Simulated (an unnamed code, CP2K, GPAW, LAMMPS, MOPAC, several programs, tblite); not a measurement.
# LiF: cheap methods against density-functional theory, part 2 of 3

LiF is computed with 12 methods, from the cheapest up to r2SCAN.

Several programs; a static lattice, no spin polarisation. The steps go on from the part before.

### 5 PM7 (semi-empirical, MOPAC 23.2.5)

File run.mop:

```
PM7 1SCF GRADIENTS AUX(PRECISION=6) THREADS=1
crystal as a cluster of 4x4x2 conventional cells

Li 0.000000 1 1.778823 1 9.535128 1
Li 1.540506 1 0.889412 1 2.357114 1
F 0.000000 1 1.778823 1 1.830061 1
F 1.540506 1 0.889412 1 4.222733 1
Li 0.000000 1 1.778823 1 4.749785 1
Li 1.540506 1 0.889412 1 7.142457 1
F 0.000000 1 1.778823 1 6.615404 1
F 1.540506 1 0.889412 1 9.008076 1
Li -1.540506 1 4.447059 1 9.535128 1
Li 0.000000 1 3.557647 1 2.357114 1
F -1.540506 1 4.447059 1 1.830061 1
F 0.000000 1 3.557647 1 4.222733 1
Li -1.540506 1 4.447059 1 4.749785 1
Li 0.000000 1 3.557647 1 7.142457 1
F -1.540506 1 4.447059 1 6.615404 1
F 0.000000 1 3.557647 1 9.008076 1
Li -3.081013 1 7.115294 1 9.535128 1
Li -1.540506 1 6.225882 1 2.357114 1
F -3.081013 1 7.115294 1 1.830061 1
F -1.540506 1 6.225882 1 4.222733 1
Li -3.081013 1 7.115294 1 4.749785 1
Li -1.540506 1 6.225882 1 7.142457 1
F -3.081013 1 7.115294 1 6.615404 1
F -1.540506 1 6.225882 1 9.008076 1
Li -4.621519 1 9.783529 1 9.535128 1
Li -3.081013 1 8.894117 1 2.357114 1
F -4.621519 1 9.783529 1 1.830061 1
F -3.081013 1 8.894117 1 4.222733 1
Li -4.621519 1 9.783529 1 4.749785 1
Li -3.081013 1 8.894117 1 7.142457 1
F -4.621519 1 9.783529 1 6.615404 1
F -3.081013 1 8.894117 1 9.008076 1
Li 3.081013 1 1.778823 1 9.535128 1
Li 4.621519 1 0.889412 1 2.357114 1
F 3.081013 1 1.778823 1 1.830061 1
F 4.621519 1 0.889412 1 4.222733 1
Li 3.081013 1 1.778823 1 4.749785 1
Li 4.621519 1 0.889412 1 7.142457 1
F 3.081013 1 1.778823 1 6.615404 1
F 4.621519 1 0.889412 1 9.008076 1
Li 1.540506 1 4.447059 1 9.535128 1
Li 3.081013 1 3.557647 1 2.357114 1
F 1.540506 1 4.447059 1 1.830061 1
F 3.081013 1 3.557647 1 4.222733 1
Li 1.540506 1 4.447059 1 4.749785 1
Li 3.081013 1 3.557647 1 7.142457 1
F 1.540506 1 4.447059 1 6.615404 1
F 3.081013 1 3.557647 1 9.008076 1
Li 0.000000 1 7.115294 1 9.535128 1
Li 1.540506 1 6.225882 1 2.357114 1
F 0.000000 1 7.115294 1 1.830061 1
F 1.540506 1 6.225882 1 4.222733 1
Li 0.000000 1 7.115294 1 4.749785 1
Li 1.540506 1 6.225882 1 7.142457 1
F 0.000000 1 7.115294 1 6.615404 1
F 1.540506 1 6.225882 1 9.008076 1
Li -1.540506 1 9.783529 1 9.535128 1
Li 0.000000 1 8.894117 1 2.357114 1
F -1.540506 1 9.783529 1 1.830061 1
F 0.000000 1 8.894117 1 4.222733 1
Li -1.540506 1 9.783529 1 4.749785 1
Li 0.000000 1 8.894117 1 7.142457 1
F -1.540506 1 9.783529 1 6.615404 1
F 0.000000 1 8.894117 1 9.008076 1
Li 6.162025 1 1.778823 1 9.535128 1
Li 7.702532 1 0.889412 1 2.357114 1
F 6.162025 1 1.778823 1 1.830061 1
F 7.702532 1 0.889412 1 4.222733 1
Li 6.162025 1 1.778823 1 4.749785 1
Li 7.702532 1 0.889412 1 7.142457 1
F 6.162025 1 1.778823 1 6.615404 1
F 7.702532 1 0.889412 1 9.008076 1
Li 4.621519 1 4.447059 1 9.535128 1
Li 6.162025 1 3.557647 1 2.357114 1
F 4.621519 1 4.447059 1 1.830061 1
F 6.162025 1 3.557647 1 4.222733 1
Li 4.621519 1 4.447059 1 4.749785 1
Li 6.162025 1 3.557647 1 7.142457 1
F 4.621519 1 4.447059 1 6.615404 1
F 6.162025 1 3.557647 1 9.008076 1
Li 3.081013 1 7.115294 1 9.535128 1
Li 4.621519 1 6.225882 1 2.357114 1
F 3.081013 1 7.115294 1 1.830061 1
F 4.621519 1 6.225882 1 4.222733 1
Li 3.081013 1 7.115294 1 4.749785 1
Li 4.621519 1 6.225882 1 7.142457 1
F 3.081013 1 7.115294 1 6.615404 1
F 4.621519 1 6.225882 1 9.008076 1
Li 1.540506 1 9.783529 1 9.535128 1
Li 3.081013 1 8.894117 1 2.357114 1
F 1.540506 1 9.783529 1 1.830061 1
F 3.081013 1 8.894117 1 4.222733 1
Li 1.540506 1 9.783529 1 4.749785 1
Li 3.081013 1 8.894117 1 7.142457 1
F 1.540506 1 9.783529 1 6.615404 1
F 3.081013 1 8.894117 1 9.008076 1
Li 9.243038 1 1.778823 1 9.535128 1
Li 10.783544 1 0.889412 1 2.357114 1
F 9.243038 1 1.778823 1 1.830061 1
F 10.783544 1 0.889412 1 4.222733 1
Li 9.243038 1 1.778823 1 4.749785 1
Li 10.783544 1 0.889412 1 7.142457 1
F 9.243038 1 1.778823 1 6.615404 1
F 10.783544 1 0.889412 1 9.008076 1
Li 7.702532 1 4.447059 1 9.535128 1
Li 9.243038 1 3.557647 1 2.357114 1
F 7.702532 1 4.447059 1 1.830061 1
F 9.243038 1 3.557647 1 4.222733 1
Li 7.702532 1 4.447059 1 4.749785 1
Li 9.243038 1 3.557647 1 7.142457 1
F 7.702532 1 4.447059 1 6.615404 1
F 9.243038 1 3.557647 1 9.008076 1
Li 6.162025 1 7.115294 1 9.535128 1
Li 7.702532 1 6.225882 1 2.357114 1
F 6.162025 1 7.115294 1 1.830061 1
F 7.702532 1 6.225882 1 4.222733 1
Li 6.162025 1 7.115294 1 4.749785 1
Li 7.702532 1 6.225882 1 7.142457 1
F 6.162025 1 7.115294 1 6.615404 1
F 7.702532 1 6.225882 1 9.008076 1
Li 4.621519 1 9.783529 1 9.535128 1
Li 6.162025 1 8.894117 1 2.357114 1
F 4.621519 1 9.783529 1 1.830061 1
F 6.162025 1 8.894117 1 4.222733 1
Li 4.621519 1 9.783529 1 4.749785 1
Li 6.162025 1 8.894117 1 7.142457 1
F 4.621519 1 9.783529 1 6.615404 1
F 6.162025 1 8.894117 1 9.008076 1
Tv 12.324051 1 0.000000 1 0.000000 1
Tv -6.162025 1 10.672941 1 0.000000 1
Tv 0.000000 1 0.000000 1 9.570686 1
```

Started as:

```bash
$ mopac run.mop
```

What it wrote:

```text
be used
 *  1SCF       - DO 1 SCF AND THEN STOP
 *  THREADS=1  - MULTI-THREADING NOT USED
 *  T=         - A TIME OF 172800.0 SECONDS REQUESTED
 *  DUMP=N     - RESTART FILE WRITTEN EVERY 7200.0 SECONDS REQUESTED
 *  AUX        - OUTPUT AUXILIARY INFORMATION
 *  GRADIENTS  - ALL GRADIENTS TO BE PRINTED
 *******************************************************************************
PM7 1SCF GRADIENTS AUX(PRECISION=6) THREADS=1
 crystal as a cluster of 4x4x2 conventional cells

   ATOM   CHEMICAL          X               Y               Z
  NUMBER   SYMBOL      (ANGSTROMS)     (ANGSTROMS)     (ANGSTROMS)

     1      Li          0.00000000  *   1.77882300  *   9.53512800  *
     2      Li          1.54050600  *   0.88941200  *   2.35711400  *
     3       F          0.00000000  *   1.77882300  *   1.83006100  *
[... 127 lines of this table left out ...]
   131      Tv          0.00000000  *   0.00000000  *   9.57068600  *

                   THE SYSTEM IS A SOLID

                UNIT CELL TRANSLATION VECTORS

              X                Y              Z
    T1 =    12.3240510      0.0000000      0.0000000
    T2 =    -6.1620250     10.6729410      0.0000000
    T3 =     0.0000000      0.0000000      9.5706860

          CARTESIAN COORDINATES

    NO.       ATOM           X           Y           Z

     1        Li          0.0000      1.7788      9.5351
     2        Li          1.5405      0.8894      2.3571
     3         F          0.0000      1.7788      1.8301
[... 124 lines of this table left out ...]
   128         F          6.1620      8.8941      9.0081

 General Reference for PM7:
 "Optimization of Parameters for Semiempirical Methods VI: More Modifications to the
 NDDO Approximations and Re-optimization of Parameters", J. J. P. Stewart, J. Mol. Mod., 1:32, 19 (2013)

           Empirical Formula: Li64 F64  =   128 atoms

      RHF CALCULATION, NO. OF DOUBLY OCCUPIED LEVELS = 256

                   THE SYSTEM IS A SOLID

                UNIT CELL TRANSLATION VECTORS

              X                Y              Z
    T1 =    12.3240510      0.0000000      0.0000000
    T2 =    -6.1620250     10.6729410      0.0000000
    T3 =     0.0000000      0.0000000      9.5706860

 -------------------------------------------------------------------------------
 PM7 1SCF GRADIENTS AUX(PRECISION=6) THREADS=1
 crystal as a cluster of 4x4x2 conventional cells

     1SCF WAS SPECIFIED, SO BFGS WAS NOT USED
     SCF FIELD WAS ACHIEVED

                              PM7 CALCULATION
                                                       MOPAC v23.2.5 Linux

          FINAL HEAT OF FORMATION =      -9570.39269 KCAL/MOL =  -40042.52303 KJ/MOL
          H.o.F. per unit cell    =       -149.53739 KCAL, for 64 unit cells, unit cell = Li1 F1

          GRADIENT NORM           =        276.46142          =       24.43597 PER ATOM
          IONIZATION POTENTIAL    =         11.114392 EV
          HOMO LUMO ENERGIES (EV) =        -11.114 -1.257
          NO. OF FILLED LEVELS    =        256
          MOLECULAR WEIGHT        =       1660.0576         POINT GROUP:  Cs

          VOLUME OF UNIT CELL     =       1258.869 CUBIC ANGSTROMS

          DENSITY                 =          2.190 GRAMS/CC
                              A   =         12.324 ANGSTROMS
                              B   =         12.324 ANGSTROMS
                              C   =          9.571 ANGSTROMS
                            ALPHA =         90.000 DEGREES
                            BETA  =         90.000 DEGREES
                            GAMMA =        120.000 DEGREES

[... 24 lines left out ...]
       FINAL  POINT  AND  DERIVATIVES
[... 83 lines left out ...]
     82         28  F    CARTESIAN X    -3.081013      0.000171  KCAL/ANGSTROM
     83         28  F    CARTESIAN Y     8.894117      0.002109  KCAL/ANGSTROM
     84         28  F    CARTESIAN Z     4.222733     -0.431453  KCAL/ANGSTROM
     85         29 Li    CARTESIAN X    -4.621519      0.002797  KCAL/ANGSTROM
     86         29 Li    CARTESIAN Y     9.783529      0.001531  KCAL/ANGSTROM
     87         29 Li    CARTESIAN Z     4.749785      0.434333  KCAL/ANGSTROM
     88         30 Li    CARTESIAN X    -3.081013      0.000639  KCAL/ANGSTROM
     89         30 Li    CARTESIAN Y     8.894117      0.000040  KCAL/ANGSTROM
     90         30 Li    CARTESIAN Z     7.142457      0.431837  KCAL/ANGSTROM
     91         31  F    CARTESIAN X    -4.621519      0.002069  KCAL/ANGSTROM
     92         31  F    CARTESIAN Y     9.783529      0.001005  KCAL/ANGSTROM
     93         31  F    CARTESIAN Z     6.615404     -0.432747  KCAL/ANGSTROM
     94         32  F    CARTESIAN X    -3.081013      0.002877  KCAL/ANGSTROM
     95         32  F    CARTESIAN Y     8.894117      0.002575  KCAL/ANGSTROM
     96         32  F    CARTESIAN Z     9.008076     -0.431382  KCAL/ANGSTROM
     97         33 Li    CARTESIAN X     3.081013     -0.002729  KCAL/ANGSTROM
     98         33 Li    CARTESIAN Y     1.778823     -0.002451  KCAL/ANGSTROM
     99         33 Li    CARTESIAN Z     9.535128      0.429949  KCAL/ANGSTROM
    100         34 Li    CARTESIAN X     4.621519     -0.000535  KCAL/ANGSTROM
    101         34 Li    CARTESIAN Y     0.889412      0.000723  KCAL/ANGSTROM
    102         34 Li    CARTESIAN Z     2.357114      0.431377  KCAL/ANGSTROM
    103         35  F    CARTESIAN X     3.081013     -0.000698  KCAL/ANGSTROM
    104         35  F    CARTESIAN Y     1.778823     -0.000205  KCAL/ANGSTROM
    105         35  F    CARTESIAN Z     1.830061     -0.431353  KCAL/ANGSTROM
    106         36  F    CARTESIAN X     4.621519     -0.000482  KCAL/ANGSTROM
    107         36  F    CARTESIAN Y     0.889412      0.000655  KCAL/ANGSTROM
    108         36  F    CARTESIAN Z     4.222733     -0.432000  KCAL/ANGSTROM
    109      
[...]
  9.53512800  *
   122      Li          6.16202500  *   8.89411700  *   2.35711400  *
   123       F          4.62151900  *   9.78352900  *   1.83006100  *
   124       F          6.16202500  *   8.89411700  *   4.22273300  *
[... 6 lines of this table left out ...]
   131      Tv          0.00000000  *   0.00000000  *   9.57068600  *

                             CARTESIAN COORDINATES

   1   Li        0.000000000     1.778823000     9.535128000
   2   Li        1.540506000     0.889412000     2.357114000
   3    F        0.000000000     1.778823000     1.830061000
[... 124 lines of this table left out ...]
 128    F        6.162025000     8.894117000     9.008076000

           Empirical Formula: Li64 F64  =   128 atoms

                  EIGENVALUES
 -41.58836 -35.43111 -35.43110 -35.43110 -35.43110 -35.43110 -35.43110 -34.76860
 -34.76860 -33.31231 -33.31231 -33.31231 -33.31231 -33.31231 -33.31231 -33.31231
 -33.31231 -33.31231 -33.31231 -33.31231 -33.31231 -32.92574 -32.92574 -32.92574
[... 60 lines of this table left out ...]
   8.97540   8.97540   8.97540   8.97540   8.97540   8.97540   8.97540   8.97540

              NET ATOMIC CHARGES AND DIPOLE CONTRIBUTIONS

  ATOM NO.   TYPE          CHARGE      No. of ELECS.   s-Pop       p-Pop
    1         Li           0.884603        0.1154     0.11513     0.00027
    2         Li           0.884599        0.1154     0.11513     0.00027
    3          F          -0.884602        7.8846     1.95740     5.92720
[... 124 lines of this table left out ...]
  128          F          -0.884601        7.8846     1.95740     5.92720

          ATOMIC ORBITAL ELECTRON POPULATIONS

     Atom    s        px        py        pz
    1 Li   0.11513   0.00009   0.00009   0.00008
    2 Li   0.11513   0.00009   0.00009   0.00008
    3  F   1.95740   1.97513   1.97513   1.97695
[... 124 lines of this table left out ...]
  128  F   1.95740   1.97513   1.97513   1.97695

 **********************
 *                    *
 * JOB ENDED NORMALLY *
 *                    *
 **********************

 == MOPAC DONE ==
```

Hardware: 1 thread of Arm Neoverse V1, shared host.

Gap 9.86 eV. The 128 atoms of the cluster fold only a few k-points onto the zone centre, so gap and energy may not be converged in the cluster's size.

Further single points at scaled volumes (the reference cell, shape and fractional coordinates held; logs not shown):

```csv
volume (Å³/atom),"energy (meV/atom, from the lowest)"
8.65,0.0
9.24,44.4
9.83,80.7
10.43,116.7
11.02,164.8
```

The lowest point lies at the end of the range, so no fit is made.

[end of part 2 of 3]
